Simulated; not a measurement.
# Gd2O3: the cost of one run

Computed with an electronic-structure code (DFT PBE, scalar-relativistic, plane waves, PAW, unless a step's input says otherwise).

## (1) The system as given

The structure is cubic, space group Pm-3m (No. 221). Conventional cell: a = 4.425 Å, b = 4.425 Å, c = 4.425 Å, α = 90.00°, β = 90.00°, γ = 90.00°. Gd (site symmetry m-3m) is surrounded by 6 O at 2.21 Å. Gd (site symmetry m-3m) has 12 O at 3.13 Å as nearest neighbours. O (site symmetry 4/mmm) is surrounded by 6 Gd at 2.21 to 3.13 Å.

Coordinates:

```
CELL_PARAMETERS angstrom
4.42546 0.00000 0.00000
0.00000 4.42546 0.00000
0.00000 0.00000 4.42546
ATOMIC_POSITIONS crystal
Gd 0.50000 0.50000 0.50000
Gd 0.00000 0.00000 0.00000
O 0.00000 0.50000 0.50000
O 0.50000 0.00000 0.50000
O 0.50000 0.50000 0.00000
```

The cell is invented: random cell by space group and Wyckoff sites (Pm-3m, No. 221). The dimensions are guesses.

## (2) The guess as it stands, on a coarse mesh

Input file input.yaml:

```yaml
crystal:
  lattice:
    - [4.42545932, 0.0, 0.0]
    - [0.0, 4.42545932, 0.0]
    - [0.0, 0.0, 4.42545932]
  atoms:
    - { symbol: Gd, position: [0.5, 0.5, 0.5], spin: 7.0 }
    - { symbol: Gd, position: [0.0, 0.0, 0.0], spin: 7.0 }
    - { symbol: O, position: [0.0, 0.5, 0.5] }
    - { symbol: O, position: [0.5, 0.0, 0.5] }
    - { symbol: O, position: [0.5, 0.5, 0.0] }
basis:
  ecutwfc: 420
kpoints:
  mp_grid: { grid: [4, 4, 4] }
hamiltonian:
  xc: pbe
scf:
  occupations: { method: gaussian, width: 0.1 }
  lower_state_search: "off"
output:
  forces: true
  stress: true
  eigenvalues: true
  populations: true
magnetization:
  spin_polarized: true
```

Command:

```console
> dft run input.yaml --threads 1 --pin off --max-ram 2048MiB --backend cpu --events-out ev --progress --plain --runs-dir out
```

What time and memory should one allow on 1 thread of Intel Xeon 6975P-C (Granite Rapids), shared host?

About 7.1 s, with a peak of 0.43 GiB.
